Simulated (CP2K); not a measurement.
**GeH2O2 (SMILES [OH][Ge][OH]): GFN2-xTB**

Aim: the energy change on altering one bond length of GeH2O2 at GFN2-xTB, from 2 runs. 

The results are computed with CP2K 2026.2.

6 further runs of the same task are left out: 6 set aside as unsound or not needed.

## Step 1: The system as given

GeH2O2: 5 atoms, total charge 0, spin state singlet. SMILES: `[OH][Ge][OH]`. Geometry: relaxed at PBE0-D4/def2-TZVP. This is one conformer, not always the lowest.

Bond lengths: O1–Ge2 1.790 Å, Ge2–O3 1.790 Å, O1–H4 0.961 Å, O3–H5 0.961 Å. Angles: O1–Ge2–O3 102.4°, Ge2–O1–H4 118.8°, Ge2–O3–H5 118.8°.

## Step 2: A single-point energy at GFN2-xTB

job.inp

```
&global
 project_name job
 run_type ENERGY
 print_level MEDIUM
&end global
&force_eval
 method QS
 &dft
  &qs
   method XTB
   eps_default 1.0E-10
   &xtb
    gfn_type TBLITE
    &tblite
     method GFN2
    &end tblite
    check_atomic_charges F
   &end xtb
  &end qs
  &poisson
   periodic NONE
   poisson_solver ANALYTIC
  &end poisson
  &scf
   scf_guess ATOMIC
   eps_scf 1.0E-07
   max_scf 150
   added_mos 4
   &diagonalization
    algorithm STANDARD
   &end diagonalization
   &mixing
    method DIRECT_P_MIXING
    alpha 0.4
   &end mixing
   &smear ON
    method FERMI_DIRAC
    electronic_temperature [K] 300
   &end smear
  &end scf
  &print
   &moments
    periodic F
    reference COM
    max_moment 1
   &end moments
   &mo ON
    energies T
    occupation_numbers T
    ndigits 6
    &each
     qs_scf 0
    &end each
    add_last NUMERIC
   &end mo
   &hirshfeld OFF
   &end hirshfeld
  &end print
 &end dft
 &subsys
  &cell
   abc 14.7 13.4 13.8
   periodic NONE
  &end cell
  &coord
   UNIT bohr
   O     -2.5341227    -0.1880277    -0.7131826
   Ge    -0.5979093    -1.6928167     1.6162828
   O      2.4224399    -0.2689080     1.0775218
   H     -1.7780433     1.0408611    -1.8169717
   H      2.5821218     0.9698074    -0.2416960
  &end coord
  &topology
   &center_coordinates
   &end center_coordinates
  &end topology
 &end subsys
&end force_eval
```

Started as:

```sh
$ OMP_NUM_THREADS=1 cp2k.psmp -i job.inp > job.out 2>&1
```

The log of the run:

```text
CP2K| version string:                                       CP2K version 2026.2
[...]
 GLOBAL| Method name                                                        CP2K
[...]
 GLOBAL| Run type                                                         ENERGY
[...]
                             - Atoms:                                          5
[...]
                             - Spherical basis functions:                     19
[...]
 Number of electrons:                                                         18
[...]
  *** SCF run converged in    15 steps ***
[...]
  Fermi energy:                                                -0.25887656421034
[...]
 TB_DIPOLE| Moment [Debye]          0.11683276       0.31119003      -0.30967203
 TB_DIPOLE| Derivative [a.u.]       0.00000000       0.00000000       0.00000000
[...]
 ENERGY| Total FORCE_EVAL ( QS ) energy [hartree]            -11.175127016987833
[...]
```

Wall time 0.2 s (1 thread of Arm Neoverse V2, shared host).

## Step 3: The distorted shape, same level

run.inp

```
&GLOBAL
   PROJECT_NAME run
   RUN_TYPE ENERGY
   PRINT_LEVEL MEDIUM
&END GLOBAL

&FORCE_EVAL
   METHOD QUICKSTEP
   &DFT
      &QS
         METHOD XTB
         EPS_DEFAULT 1.0E-10
         &XTB
            GFN_TYPE TBLITE
            &TBLITE
               METHOD GFN2
            &END TBLITE
            CHECK_ATOMIC_CHARGES F
         &END XTB
      &END QS
      &POISSON
         PERIODIC NONE
         POISSON_SOLVER ANALYTIC
      &END POISSON
      &SCF
         SCF_GUESS ATOMIC
         EPS_SCF 1.0E-07
         MAX_SCF 150
         ADDED_MOS 4
         &DIAGONALIZATION
            ALGORITHM STANDARD
         &END DIAGONALIZATION
         &MIXING
            METHOD DIRECT_P_MIXING
            ALPHA 0.4
         &END MIXING
         &SMEAR ON
            METHOD FERMI_DIRAC
            ELECTRONIC_TEMPERATURE [K] 300
         &END SMEAR
      &END SCF
      &PRINT
         &MOMENTS
            PERIODIC F
            REFERENCE COM
            MAX_MOMENT 1
         &END MOMENTS
         &MO ON
            ENERGIES T
            OCCUPATION_NUMBERS T
            NDIGITS 6
            &EACH
               QS_SCF 0
            &END EACH
            ADD_LAST NUMERIC
         &END MO
         &HIRSHFELD OFF
         &END HIRSHFELD
      &END PRINT
   &END DFT
   &SUBSYS
      &CELL
         ABC 14.7 13.5 13.8
         PERIODIC NONE
      &END CELL
      &COORD
         UNIT bohr
         O     -2.5580693    -0.3737897    -0.5153472
         Ge    -0.6218560    -1.8785786     1.8141182
         O      2.3984933    -0.4546700     1.2753573
         H     -1.8019899     0.8550992    -1.6191362
         H      2.5821218     0.9698074    -0.2416960
      &END COORD
      &TOPOLOGY
         &CENTER_COORDINATES
         &END CENTER_COORDINATES
      &END TOPOLOGY
   &END SUBSYS
&END FORCE_EVAL
```

Started as:

```sh
$ OMP_NUM_THREADS=1 cp2k.psmp run.inp > run.out
```

The log of the run:

```text
CP2K| version string:                                       CP2K version 2026.2
[...]
 GLOBAL| Method name                                                        CP2K
[...]
 GLOBAL| Run type                                                         ENERGY
[...]
                             - Atoms:                                          5
[...]
                             - Spherical basis functions:                     19
[...]
 Number of electrons:                                                         18
[...]
  *** SCF run converged in    18 steps ***
[...]
  Fermi energy:                                                -0.25638460628633
[...]
 TB_DIPOLE| Moment [Debye]          0.19961665       0.42268123      -0.40489781
 TB_DIPOLE| Derivative [a.u.]       0.00000000       0.00000000       0.00000000
[...]
 ENERGY| Total FORCE_EVAL ( QS ) energy [hartree]            -11.162195386112479
[...]
```

It took 0.22 s on 1 thread of Arm Neoverse V2, shared host.

## Step 4: Summary of results

Level: GFN2-xTB.

```
                                                         quantity         value
                                        first shape: total energy  -11.17513 Eh
           first shape: dipole moment (from atomic charges alone)        0.45 D
                                         first shape: HOMO energy     -11.64 eV
                                         first shape: LUMO energy      -6.15 eV
                                       first shape: HOMO–LUMO gap       5.49 eV
                                   first shape: dispersion energy  -4.66 kJ/mol
                                    distorted shape: total energy  -11.16220 Eh
       distorted shape: dipole moment (from atomic charges alone)        0.62 D
                                     distorted shape: HOMO energy     -11.57 eV
                                     distorted shape: LUMO energy      -6.08 eV
                                   distorted shape: HOMO–LUMO gap       5.49 eV
                               distorted shape: dispersion energy  -4.66 kJ/mol
energy change with the O3–H5 bond stretched from 0.961 to 1.105 Å      0.352 eV
```

**Reading.** With the O3–H5 bond stretched from 0.961 to 1.105 Å the energy rises by 0.35 eV (8.1 kcal/mol). The first shape isn't relaxed at this level, so the change isn't measured from a minimum. The dipole (first shape) comes from point charges on the atoms alone, without atomic dipoles, so it is partial. The dipole (distorted shape) comes from point charges on the atoms alone, without atomic dipoles, so it is partial.
